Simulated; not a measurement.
# B₃H₃O₃+ (doublet): two Jahn-Teller modes

The runs use an electronic-structure code; UKS PBE0-D4/def2-SVP.

## 1. Where the work starts

9 atoms, charge 0, spin multiplicity 1.

Atoms are counted from 1 here; the program's logs count them from 0.

Bond lengths: B1–O2 1.383 Å, B1–O6 1.383 Å, B1–H7 1.210 Å, O2–B3 1.383 Å, B3–O4 1.383 Å, B3–H8 1.210 Å, O4–B5 1.383 Å, B5–O6 1.383 Å, B5–H9 1.210 Å. Angles: O2–B1–O6 119.7°, O2–B1–H7 120.1°, O6–B1–H7 120.1°, B1–O2–B3 120.3°, O2–B3–O4 119.7°, O2–B3–H8 120.1°, O4–B3–H8 120.1°, B3–O4–B5 120.3°, O4–B5–O6 119.7°, O4–B5–H9 120.1°, O6–B5–H9 120.1°, B1–O6–B5 120.3°.

Geometry (Å):

```mol
B3H3O3
  3D, bonds by distance, orders not assigned

  9  9  0  0  0  0  0  0  0  0999 V2000
    1.3115    0.1167   -0.4280 B   0  0
    0.6177   -1.0619   -0.6298 O   0  0
   -0.6921   -1.1816   -0.2039 B   0  0
   -1.3079   -0.1162    0.4263 O   0  0
   -0.6195    1.0650    0.6316 B   0  0
    0.6900    1.1783    0.2030 O   0  0
    2.4580    0.2187   -0.8019 H   0  0
   -1.2970   -2.2146   -0.3817 H   0  0
   -1.1607    1.9956    1.1844 H   0  0
  1  2  8  0
  1  6  8  0
  1  7  8  0
  2  3  8  0
  3  4  8  0
  3  8  8  0
  4  5  8  0
  5  6  8  0
  5  9  8  0
M  END
```

This geometry comes from a loose relaxation at PBE in a small basis, which is not shown.

## 5. Setting up the map

- normal mode 4 (538 cm⁻¹, of the parent): 11 values from −1.123 to 1.123 amu½·Å
- normal mode 5 (538 cm⁻¹, of the parent): 11 values from −1.123 to 1.123 amu½·Å

Nothing else is relaxed (straight displacements along the two mass-weighted modes). Energies count from the ion of charge +1 at the geometry of the relaxed parent of charge +0. Points are written as (first, second).


Displacement patterns for an amplitude of 1 (Å):

| atom | x1 | y1 | z1 | x2 | y2 | z2 |
| --- | --- | --- | --- | --- | --- | --- |
| B1 | -0.108 | 0.007 | 0.042 | 0.061 | 0.035 | -0.008 |
| O2 | -0.059 | -0.041 | 0.005 | -0.068 | 0.114 | 0.068 |
| B3 | -0.041 | -0.103 | -0.025 | -0.059 | -0.046 | 0.004 |
| O4 | 0.123 | -0.021 | -0.053 | -0.070 | -0.065 | 0.000 |
| B5 | 0.029 | 0.022 | -0.002 | 0.059 | -0.100 | -0.060 |
| O6 | 0.034 | 0.124 | 0.035 | 0.088 | 0.042 | -0.016 |
| H7 | -0.111 | -0.050 | 0.021 | 0.058 | -0.068 | -0.047 |
| H8 | -0.093 | -0.078 | 0.004 | 0.027 | -0.088 | -0.044 |
| H9 | -0.076 | -0.046 | 0.010 | 0.057 | -0.102 | -0.060 |

(The set-up runs are not shown.)

## 6. The run at (−0.449 amu½·Å, 0.225 amu½·Å)

The input, input.yaml:

```yaml
crystal:
  periodic: [false, false, false]
  atoms:
    - { symbol: B, position_ang: [1.365188, 0.12083, -0.44569] }
    - { symbol: O, position_ang: [0.622419, -1.006928, -0.610576] }
    - { symbol: B, position_ang: [-0.682517, -1.137761, -0.190408] }
    - { symbol: O, position_ang: [-1.365565, -0.120237, 0.446118] }
    - { symbol: B, position_ang: [-0.615229, 1.025528, 0.61513] }
    - { symbol: O, position_ang: [0.687677, 1.12005, 0.181811] }
    - { symbol: H, position_ang: [2.50392, 0.224487, -0.816381] }
    - { symbol: H, position_ang: [-1.240224, -2.18447, -0.390925] }
    - { symbol: H, position_ang: [-1.106187, 1.980127, 1.158136] }
magnetization:
  spin_polarized: true
  initial_magnetization: 1
total_charge: 1
basis:
  gaussian: { orbitals: def2-SVP }
hamiltonian:
  xc: pbe0
  dispersion: d4
output:
  forces: true
```

The run is started by

```
> dft run input.yaml --threads 1 --pin off --max-ram 2560MiB --backend cpu --events-out ev --progress --plain --runs-dir out
```

**Question.** How long does this run take on 1 thread of Arm Neoverse V2, shared host, and how much memory does it need?

About 11 s, with a peak of 0.25 GiB.
